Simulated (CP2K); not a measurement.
# BN2H3O (SMILES NBN=O): a chain of runs

We compute a geometry optimisation (GFN2-xTB), then the harmonic vibrations, then a saddle-point search of BN2H3O. 

Program for the calculation: CP2K 2026.2.

1 further run of the same task is left out (it didn't finish).

**1. The molecule**

The species is BN2H3O (7 atoms), meant as a singlet with charge 0. SMILES: `NBN=O`. The coordinates come from a GFN2-xTB relaxation. This is one conformer, not always the lowest. The run starts from this shape.

Bond lengths: N1–B2 1.411 Å, B2–N3 1.326 Å, N3–O4 1.205 Å, N1–H5 1.001 Å, N1–H6 1.002 Å, B2–H7 1.177 Å. Angles: N1–B2–N3 128.4°, B2–N3–O4 167.1°, N1–B2–H7 122.7°, N3–B2–H7 108.9°, B2–N1–H5 122.7°, B2–N1–H6 123.0°, H5–N1–H6 114.0°.

**2. A structure relaxation at GFN2-xTB (run 1)**

calc.inp reads:

```
&FORCE_EVAL
 METHOD QS
 &DFT
  # Quickstep
  &QS
   METHOD XTB
   EPS_DEFAULT 1.0E-10
   &XTB
    GFN_TYPE TBLITE
    &TBLITE
     METHOD GFN2
    &END TBLITE
    CHECK_ATOMIC_CHARGES F
   &END XTB
  &END QS
  &POISSON
   PERIODIC NONE
   POISSON_SOLVER ANALYTIC
  &END POISSON
  &SCF
   SCF_GUESS ATOMIC
   EPS_SCF 1.0E-07
   MAX_SCF 150
   ADDED_MOS 2
   &DIAGONALIZATION
    ALGORITHM STANDARD
   &END DIAGONALIZATION
   &MIXING
    METHOD DIRECT_P_MIXING
    ALPHA 0.4
   &END MIXING
   &SMEAR ON
    METHOD FERMI_DIRAC
    ELECTRONIC_TEMPERATURE [K] 300
   &END SMEAR
  &END SCF
  &PRINT
   &MOMENTS
    PERIODIC F
    REFERENCE COM
    MAX_MOMENT 1
   &END MOMENTS
   &MULLIKEN OFF
   &END MULLIKEN
   &HIRSHFELD OFF
   &END HIRSHFELD
  &END PRINT
 &END DFT
 &SUBSYS
  &CELL
   ABC 14.6 15.3 14.5
   PERIODIC NONE
  &END CELL
  &COORD
   N     -0.784880     0.812420    -0.165400
   B      0.263760    -0.125890    -0.272270
   N      0.680290    -1.001610     0.632390
   O      1.269260    -1.825240     1.286200
   H     -1.026970     1.440160    -0.906780
   H     -1.286590     0.975180     0.686960
   H      0.885130    -0.275010    -1.261110
  &END COORD
  &TOPOLOGY
   &CENTER_COORDINATES
   &END CENTER_COORDINATES
  &END TOPOLOGY
 &END SUBSYS
&END FORCE_EVAL
&MOTION
 &GEO_OPT
  OPTIMIZER BFGS
  MAX_ITER 100
  MAX_FORCE 1.0E-04
  RMS_FORCE 6.7E-05
 &END GEO_OPT
 # extra output
 &PRINT
  &TRAJECTORY
   &EACH
    GEO_OPT 1
   &END EACH
  &END TRAJECTORY
  &FORCES ON
   &EACH
    GEO_OPT 1
   &END EACH
  &END FORCES
  &RESTART OFF
  &END RESTART
  &RESTART_HISTORY OFF
  &END RESTART_HISTORY
 &END PRINT
&END MOTION
&GLOBAL
 PROJECT calc
 RUN_TYPE GEO_OPT
 PRINT_LEVEL LOW
&END GLOBAL
```

Started as:

```bash
$ OMP_NUM_THREADS=1 cp2k.psmp -i calc.inp -o calc.out
```

Output:

```text
CP2K| version string:                                       CP2K version 2026.2
[...]
 GLOBAL| Method name                                                        CP2K
[...]
 GLOBAL| Run type                                                        GEO_OPT
[...]
                             - Atoms:                                          7
[...]
                             - Spherical basis functions:                     19
[...]
 Number of electrons:                                                         22
[...]
  *** SCF run converged in    16 steps ***
[...]
 ENERGY| Total FORCE_EVAL ( QS ) energy [hartree]            -12.596459466433254
[...]
 OPT| Step number                                                              0
[...]
 OPT| Total energy [hartree]                                      -12.5964594664
[...]
 OPT| Step number                                                              8
[...]
 OPT| Total energy [hartree]                                      -12.5964663529
[...]
 OPT| Step number                                                              9
[...]
 OPT| Total energy [hartree]                                      -12.5964665856
[...]
 ***                    GEOMETRY OPTIMIZATION COMPLETED                      ***
[...]
  *** SCF run converged in     1 steps ***
[...]
  Fermi energy:                                                -0.32865338654258
[...]
 TB_DIPOLE| Moment [Debye]         -1.47243334       2.04916367      -1.37824360
 TB_DIPOLE| Derivative [a.u.]       0.00000000       0.00000000       0.00000000
 ENERGY| Total FORCE_EVAL ( QS ) energy [hartree]            -12.596466585568967
[...]
```

Run time: 0.77 s. Hardware: 1 thread of Arm Neoverse N1, shared host; peak memory 0.14 GiB.

The path in brief:

| step | energy from the first frame kept (eV) | largest force (eV/Å) |
| --- | --- | --- |
| 1 | 0.0000 | 0.0080 |
| 2 | 0.0000 | 0.0096 |
| 3 | -0.0001 | 0.0128 |
| 4 | -0.0001 | 0.0127 |
| 5 | -0.0001 | 0.0087 |
| 6 | -0.0001 | 0.0071 |
| 7 | -0.0002 | 0.0091 |
| 8 | -0.0002 | 0.0070 |
| 9 | -0.0002 | 0.0034 |
| 10 | -0.0002 | 0.0034 |

After the run. Bond lengths: N1–B2 1.411 Å, B2–N3 1.326 Å, N3–O4 1.205 Å, N1–H5 1.001 Å, N1–H6 1.002 Å, B2–H7 1.178 Å. Angles: N1–B2–N3 128.5°, B2–N3–O4 167.2°, N1–B2–H7 122.7°, N3–B2–H7 108.9°, B2–N1–H5 122.7°, B2–N1–H6 123.1°, H5–N1–H6 114.1°.

**3. The harmonic vibrations at GFN2-xTB (run 2)**

run.inp reads:

```
&GLOBAL
  PROJECT_NAME run
  RUN_TYPE VIBRATIONAL_ANALYSIS
  PRINT_LEVEL LOW
&END GLOBAL
&FORCE_EVAL
  METHOD QS
  &DFT
    CHARGE 0
    MULTIPLICITY 1
    # Quickstep
    &QS
      METHOD XTB
      EPS_DEFAULT 1.0E-10
      &XTB
        GFN_TYPE TBLITE
        &TBLITE
          METHOD GFN2
        &END TBLITE
        CHECK_ATOMIC_CHARGES F
      &END XTB
    &END QS
    &POISSON
      PERIODIC NONE
      POISSON_SOLVER ANALYTIC
    &END POISSON
    # self-consistent field
    &SCF
      SCF_GUESS ATOMIC
      EPS_SCF 1.0E-08
      MAX_SCF 150
      ADDED_MOS 2
      &DIAGONALIZATION
        ALGORITHM STANDARD
      &END DIAGONALIZATION
      &MIXING
        METHOD DIRECT_P_MIXING
        ALPHA 0.4
      &END MIXING
      &SMEAR ON
        METHOD FERMI_DIRAC
        ELECTRONIC_TEMPERATURE [K] 300
      &END SMEAR
    &END SCF
    &PRINT
      &MOMENTS
        PERIODIC F
        REFERENCE COM
        MAX_MOMENT 1
      &END MOMENTS
      &MULLIKEN OFF
      &END MULLIKEN
      &HIRSHFELD OFF
      &END HIRSHFELD
    &END PRINT
  &END DFT
  # atoms, cell and kinds
  &SUBSYS
    &CELL
      ABC [angstrom] 14.6 15.3 14.5
      PERIODIC NONE
    &END CELL
    &COORD
      N      6.545952     8.677741     7.082607
      B      7.572074     7.716633     6.966072
      N      7.994933     6.846945     7.873393
      O      8.574828     6.011580     8.520293
      H      6.274372     9.274351     6.326048
      H      6.009526     8.807812     7.919030
      H      8.188972     7.562729     5.974732
    &END COORD
    &TOPOLOGY
      &CENTER_COORDINATES
      &END CENTER_COORDINATES
    &END TOPOLOGY
  &END SUBSYS
&END FORCE_EVAL
# normal modes by finite differences
&VIBRATIONAL_ANALYSIS
  DX 0.01
  INTENSITIES T
  NPROC_REP 1
  # extra output
  &PRINT
    &PROGRAM_RUN_INFO ON
    &END PROGRAM_RUN_INFO
  &END PRINT
&END VIBRATIONAL_ANALYSIS
```

Started as:

```bash
$ OMP_NUM_THREADS=1 cp2k.psmp -i run.inp -o run.out
```

Output:

```text
CP2K| version string:                                       CP2K version 2026.2
[...]
 GLOBAL| Method name                                                        CP2K
[...]
 GLOBAL| Run type                                           VIBRATIONAL_ANALYSIS
[...]
                             - Atoms:                                          7
[...]
                             - Spherical basis functions:                     19
[...]
  Dipole moment [Debye]
    X=    0.00357578 Y=    0.00306646 Z=   -0.01433754     Total=     0.01509154
 VIB|
[...]
 VIB|Frequency (cm^-1) -4.7245113596E+01    1.0744753898E+02    1.8745879463E+02
 VIB|IR int (KM/Mole)   1.2154350682E+01    4.4538034782E+01    5.6950228239E+00
[...]
 VIB|Frequency (cm^-1)  1.3325220747E+03    1.5146658235E+03    1.9805622699E+03
 VIB|IR int (KM/Mole)   4.4343007635E+02    1.6488369125E+01    2.2403961597E+02
[...]
 VIB|Frequency (cm^-1)  2.5238820984E+03    3.5409840320E+03    3.5864530565E+03
 VIB|IR int (KM/Mole)   7.5952664212E+01    2.9999515428E+00    9.8923544779E-01
[...]
```

It took 2.1 s on 1 thread of Arm Neoverse N1, shared host; peak memory 0.14 GiB.

**4. A saddle-point search at GFN2-xTB (run 3)**

qs.inp reads:

```
&global
   project qs
   run_type GEO_OPT
   print_level LOW
&end global

&force_eval
   method QUICKSTEP
   &dft
      ! Quickstep
      &qs
         method XTB
         eps_default 1.0E-10
         &xtb
            gfn_type TBLITE
            &tblite
               method GFN2
            &end tblite
            check_atomic_charges F
         &end xtb
      &end qs
      &poisson
         periodic NONE
         poisson_solver ANALYTIC
      &end poisson
      ! self-consistent field
      &scf
         scf_guess ATOMIC
         eps_scf 1.0E-08
         max_scf 150
         added_mos 2
         &diagonalization
            algorithm STANDARD
         &end diagonalization
         &mixing
            method DIRECT_P_MIXING
            alpha 0.4
         &end mixing
         &smear ON
            method FERMI_DIRAC
            electronic_temperature [K] 300
         &end smear
      &end scf
      &print
         &moments
            periodic F
            reference COM
            max_moment 1
         &end moments
         &mulliken OFF
         &end mulliken
         &hirshfeld OFF
         &end hirshfeld
      &end print
   &end dft
   &subsys
      ! vacuum box
      &cell
         abc 15 14.6 14.6
         periodic NONE
      &end cell
      &coord
         N      6.687347     8.810277     7.157870
         B      7.697148     7.836753     7.019977
         N      7.573117     6.400173     7.653750
         O      8.774519     6.246833     8.626818
         H      5.740976     8.721807     6.101110
         H      5.780416     8.534610     7.821285
         H      8.337034     7.732555     6.034667
      &end coord
      &topology
         &center_coordinates
         &end center_coordinates
      &end topology
   &end subsys
&end force_eval

&motion
   &geo_opt
      type TRANSITION_STATE
      optimizer CG
      max_iter 60
      max_force 6.0E-4
      rms_force 4.0E-4
      &cg
         &line_search
            type 2PNT
            &2pnt
               max_allowed_step 0.15
               linmin_grad_only T
            &end 2pnt
         &end line_search
      &end cg
      &transition_state
         method DIMER
         &dimer
            dr [angstrom] 0.01
            interpolate_gradient T
            angle_tolerance [deg] 5.0
            &rot_opt
               optimizer CG
               max_iter 10
               &cg
                  &line_search
                     type 2PNT
                     &2pnt
                        max_allowed_step 0.15
                     &end 2pnt
                  &end line_search
               &end cg
            &end rot_opt
            &dimer_vector
                 0.11783   0.11045   0.06272
                 0.10423   0.10010   0.04492
                -0.35151  -0.37231  -0.18304
                 0.16641   0.19604   0.08877
                -0.44450  -0.46045  -0.18745
                -0.19092  -0.22767  -0.08145
                 0.12338   0.14152   0.04995
            &end dimer_vector
         &end dimer
      &end transition_state
   &end geo_opt
   &print
      &trajectory
         &each
            geo_opt 1
         &end each
      &end trajectory
      &forces ON
         &each
            geo_opt 1
         &end each
      &end forces
      &restart OFF
      &end restart
      &restart_history OFF
      &end restart_history
   &end print
&end motion
```

Started as:

```bash
$ OMP_NUM_THREADS=1 cp2k.psmp -i qs.inp -o qs.out
```

Output:

```text
CP2K| version string:                                       CP2K version 2026.2
 CP2K| Input file name                                                    qs.inp

[... 181 lines left out ...]
  *** SCF run converged in    16 steps ***
[... 287 lines left out ...]
  Total energy:                                               -12.39657144908696
[... 303 lines left out ...]
 TB_DIPOLE| Dipole type                                             non-periodic
[... 331 lines left out ...]
 OPT| Convergence limit for maximum gradient                        0.0006000000
[... 320 lines left out ...]
  Non-self consistent dispersion energy:                        0.00000187519144
[... 280 lines left out ...]
 TB_DIPOLE| Dipole type                                             non-periodic
[... 298 lines left out ...]
 TB_DIPOLE| Moment [Debye]          1.29043538       0.19370022      -0.07299283
[... 358 lines left out ...]
  *** SCF run converged in    16 steps ***
[... 300 lines left out ...]
 write_final_structure: Done!
[... 3 lines left out ...]
 -------------------------------------------------------------------------------
 -                                                                             -
 -                                T I M I N G                                  -
 -                                                                             -
 -------------------------------------------------------------------------------
 SUBROUTINE                       CALLS  ASD         SELF TIME        TOTAL TIME
                                MAXIMUM       AVERAGE  MAXIMUM  AVERAGE  MAXIMUM
 CP2K                                 1  1.0    0.004    0.004   13.838   13.838
 cp_geo_opt                           1  2.0    0.000    0.000   13.828   13.828
 geoopt_cg                           61  7.9    0.004    0.004   13.828   13.828
[... 6 lines of this table left out ...]
 scf_env_do_scf                     308 13.3    0.013    0.013   10.804   10.804
 scf_env_do_scf_inner_loop         4922 14.8    1.343    1.343   10.777   10.777
 cg_linmin                          128  7.7    0.000    0.000   10.026   10.026
 qs_scf_new_mos                    4922 15.8    0.072    0.072    7.052    7.052
 tslmin_2pnt                         60  6.0    0.002    0.002    6.520    6.520
 cp_rot_opt                          60  7.0    0.001    0.001    6.203    6.203
 -------------------------------------------------------------------------------

 -------------------------------------------------------------------------------
```

It took 14 s on 1 thread of Arm Neoverse N1, shared host; peak memory 0.14 GiB.

The run stopped without converging.

**5. Outcome**

| quantity | value |
| --- | --- |
| run 1, GFN2-xTB: total energy at the end | -12.59647 Eh |
| run 1, GFN2-xTB: dipole moment (from atomic charges alone) | 2.88 D |
| run 2, GFN2-xTB: lowest harmonic wavenumber | 47i cm⁻¹ (imaginary) |
| run 2, GFN2-xTB: highest harmonic wavenumber | 3586 cm⁻¹ |
| run 3, GFN2-xTB | no result (not converged) |

The dipole (run 1, GFN2-xTB) comes from point charges on the atoms alone, without atomic dipoles, so it is partial. The optimisation (run 1, GFN2-xTB) took 9 steps and changed the energy by -0.000 eV. 1 mode is imaginary (lowest 47i cm⁻¹): a first-order saddle point. 1 of the 3 runs did not end normally.
